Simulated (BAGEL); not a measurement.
# CH3BF3Ge+ (SMILES [CH3][Ge+]([F])[B](F)F): HF/def2-SVP (density fitting with svp-jkfit)

What is the energy difference between two shapes of CH3BF3Ge+ at HF/def2-SVP (density fitting with svp-jkfit)? 

Program for the calculation: BAGEL 1.2.2.

3 further runs of the same task are left out: 2 that didn't finish, 1 set aside as unsound or not needed.

### Step 1. The system as given

The species is CH3BF3Ge+ (9 atoms), meant as a singlet with charge +1. SMILES: `[CH3][Ge+]([F])[B](F)F`. Geometry: a GFN2-xTB relaxation, a rough one for these elements and not checked as a minimum.

Bond lengths: C1–Ge2 2.003 Å, Ge2–F3 1.729 Å, Ge2–B4 2.228 Å, B4–F5 1.274 Å, B4–F6 1.276 Å, C1–H7 1.092 Å, C1–H8 1.097 Å, C1–H9 1.097 Å. Some angles: C1–Ge2–F3 103.8°, C1–Ge2–B4 154.9°, F3–Ge2–B4 101.3°, Ge2–B4–F5 115.3°, Ge2–B4–F6 119.5°, F5–B4–F6 125.2°, Ge2–C1–H7 111.8°, Ge2–C1–H8 107.1°, Ge2–C1–H9 107.2°, H7–C1–H8 110.9°.

### Step 2. The energy at HF/def2-SVP (density fitting with svp-jkfit)

hf.json reads:

```json
{ "bagel" : [

{
  "title" : "molecule",
  "basis" : "svp",
  "df_basis" : "svp-jkfit",
  "angstrom" : false,
  "geometry" : [
    { "atom" : "C", "xyz" : [ -3.45360677, -0.43960699, -0.03730319 ] },
    { "atom" : "Ge", "xyz" : [  0.24186605,  0.38240498, -0.00111494 ] },
    { "atom" : "F", "xyz" : [  0.31220165,  3.64947689, -0.03805908 ] },
    { "atom" : "B", "xyz" : [  4.35228493, -0.53048392,  0.05514221 ] },
    { "atom" : "F", "xyz" : [  5.82799096,  1.36948452,  0.16453845 ] },
    { "atom" : "F", "xyz" : [  5.05802205, -2.83570413, -0.02403732 ] },
    { "atom" : "H", "xyz" : [ -3.78566945, -2.47353811, -0.14172946 ] },
    { "atom" : "H", "xyz" : [ -4.27820767,  0.53033274, -1.67267218 ] },
    { "atom" : "H", "xyz" : [ -4.27488175,  0.34761512,  1.69521661 ] }
  ]
},
{
  "title" : "hf",
  "charge" : 1
},
{
  "title" : "print",
  "file" : "orbitals.molden",
  "orbitals" : true
}

]}
```

Started as:

```bash
BAGEL_NUM_THREADS=1 BAGEL hf.json > hf.out
```

The program printed:

```text
* using 1 threads per process

  ===============================================================
  ===============================================================

  *** Geometry ***

  { "atom" : "C", "xyz" : [     -3.453607,     -0.439607,     -0.037303 ] },
  { "atom" : "Ge", "xyz" : [      0.241866,      0.382405,     -0.001115 ] },
  { "atom" : "F", "xyz" : [      0.312202,      3.649477,     -0.038059 ] },
  { "atom" : "B", "xyz" : [      4.352285,     -0.530484,      0.055142 ] },
  { "atom" : "F", "xyz" : [      5.827991,      1.369485,      0.164538 ] },
  { "atom" : "F", "xyz" : [      5.058022,     -2.835704,     -0.024037 ] },
  { "atom" : "H", "xyz" : [     -3.785669,     -2.473538,     -0.141729 ] },
  { "atom" : "H", "xyz" : [     -4.278208,      0.530333,     -1.672672 ] },
  { "atom" : "H", "xyz" : [     -4.274882,      0.347615,      1.695217 ] },

  Number of auxiliary basis functions:      701

  Since a DF basis is specified, we compute 2- and 3-index integrals:
    o Being stored without compression. Storage requirement is 0.077 GB

  Number of basis functions:      117
  Number of electrons      :       73

    * METHOD: MOLECULE                             0.76

  *** RHF ***

  === Nuclear Repulsion ===
   431.1160585027

      * DIIS with orbital gradients will be used.

  === RHF iteration (svp) ===
      0      -2436.91597492          0.01841211           0.39
      1      -2437.13608222          0.01312584           0.27
      2      -2437.28573393          0.00134817           0.28
      3      -2437.28813393          0.00059680           0.34
      4      -2437.28853562          0.00011270           0.36
      5      -2437.28855723          0.00003916           0.40
      6      -2437.28855979          0.00001471           0.28
      7      -2437.28856037          0.00000411           0.27
      8      -2437.28856040          0.00000092           0.26
      9      -2437.28856040          0.00000033           0.27
     10      -2437.28856040          0.00000018           0.27
     11      -2437.28856040          0.00000005           0.27
     12      -2437.28856040          0.00000002           0.28
     13      -2437.28856040          0.00000001           0.35
    * SCF iteration converged.

    * Permanent dipole moment:
           (    1.403914,     1.240920,    -0.001605) a.u.

    * METHOD: HF                                   5.04

    * METHOD: PRINT                                0.03

  ===============================================================
```

Run time: 6.3 s. Hardware: 1 thread of Intel Xeon Platinum 8488C (Sapphire Rapids), shared host.

### Step 3. The distorted shape, same level

input.json reads:

```json
{ "bagel": [

{
  "title": "molecule",
  "basis": "svp",
  "df_basis": "svp-jkfit",
  "angstrom": "false",
  "geometry": [
    { "atom": "C", "xyz": [    -3.45102352,    -0.49116628,    -0.03295115 ] },
    { "atom": "Ge", "xyz": [     0.48808035,     0.36657285,    -0.04321993 ] },
    { "atom": "F", "xyz": [     0.20905662,     3.64743976,    -0.17483368 ] },
    { "atom": "B", "xyz": [     4.61441640,    -0.53544445,    -0.10914680 ] },
    { "atom": "F", "xyz": [     6.02958505,     1.20234959,     0.10336424 ] },
    { "atom": "F", "xyz": [     5.11504264,    -2.81276663,    -0.11896771 ] },
    { "atom": "H", "xyz": [    -3.68165136,    -2.82302217,    -0.19108722 ] },
    { "atom": "H", "xyz": [    -3.88474212,     0.33793972,    -1.48053050 ] },
    { "atom": "H", "xyz": [    -4.27634440,     0.46576836,     1.57859595 ] }
  ]
},

{ "title": "hf", "charge": 1 },

{ "title": "print", "file": "orbitals.molden", "orbitals": "true" }

]}
```

Started as:

```bash
BAGEL_NUM_THREADS=1 BAGEL input.json > input.out
```

The program printed:

```text
* using 1 threads per process

  ===============================================================
  ===============================================================

  *** Geometry ***

  { "atom" : "C", "xyz" : [     -3.451024,     -0.491166,     -0.032951 ] },
  { "atom" : "Ge", "xyz" : [      0.488080,      0.366573,     -0.043220 ] },
  { "atom" : "F", "xyz" : [      0.209057,      3.647440,     -0.174834 ] },
  { "atom" : "B", "xyz" : [      4.614416,     -0.535444,     -0.109147 ] },
  { "atom" : "F", "xyz" : [      6.029585,      1.202350,      0.103364 ] },
  { "atom" : "F", "xyz" : [      5.115043,     -2.812767,     -0.118968 ] },
  { "atom" : "H", "xyz" : [     -3.681651,     -2.823022,     -0.191087 ] },
  { "atom" : "H", "xyz" : [     -3.884742,      0.337940,     -1.480530 ] },
  { "atom" : "H", "xyz" : [     -4.276344,      0.465768,      1.578596 ] },

  Number of auxiliary basis functions:      701

  Since a DF basis is specified, we compute 2- and 3-index integrals:
    o Being stored without compression. Storage requirement is 0.077 GB

  Number of basis functions:      117
  Number of electrons      :       73

    * METHOD: MOLECULE                             0.87

  *** RHF ***

  === Nuclear Repulsion ===
   430.7146691932

      * DIIS with orbital gradients will be used.

  === RHF iteration (svp) ===
      0      -2436.83670068          0.01878542           0.39
      1      -2437.06646991          0.01329862           0.36
      2      -2437.21798644          0.00148016           0.36
      3      -2437.22073385          0.00068846           0.35
      4      -2437.22131005          0.00013354           0.27
      5      -2437.22134679          0.00004885           0.27
      6      -2437.22135133          0.00001874           0.26
      7      -2437.22135224          0.00000500           0.26
      8      -2437.22135229          0.00000130           0.26
      9      -2437.22135230          0.00000048           0.26
     10      -2437.22135230          0.00000024           0.26
     11      -2437.22135230          0.00000010           0.26
     12      -2437.22135230          0.00000005           0.26
     13      -2437.22135230          0.00000002           0.27
     14      -2437.22135230          0.00000001           0.27
    * SCF iteration converged.

    * Permanent dipole moment:
           (    0.877598,     1.238330,     0.012819) a.u.

    * METHOD: HF                                   5.06

    * METHOD: PRINT                                0.02

  ===============================================================
```

It took 6.3 s on 1 thread of Intel Xeon Platinum 8488C (Sapphire Rapids), shared host.

### Step 4. Results

Level: HF/def2-SVP (density fitting with svp-jkfit).

```
                              quantity           value
             first shape: total energy  -2437.28856 Eh
              first shape: HOMO energy       -17.93 eV
              first shape: LUMO energy        -5.94 eV
            first shape: HOMO–LUMO gap        11.99 eV
         distorted shape: total energy  -2437.22135 Eh
          distorted shape: HOMO energy       -17.02 eV
          distorted shape: LUMO energy        -5.78 eV
        distorted shape: HOMO–LUMO gap        11.25 eV
energy change with the atoms displaced        1.829 eV
```

In words: With the atoms displaced the energy rises by 1.83 eV (176 kJ/mol). The first shape isn't relaxed at this level, so the change isn't measured from a minimum.
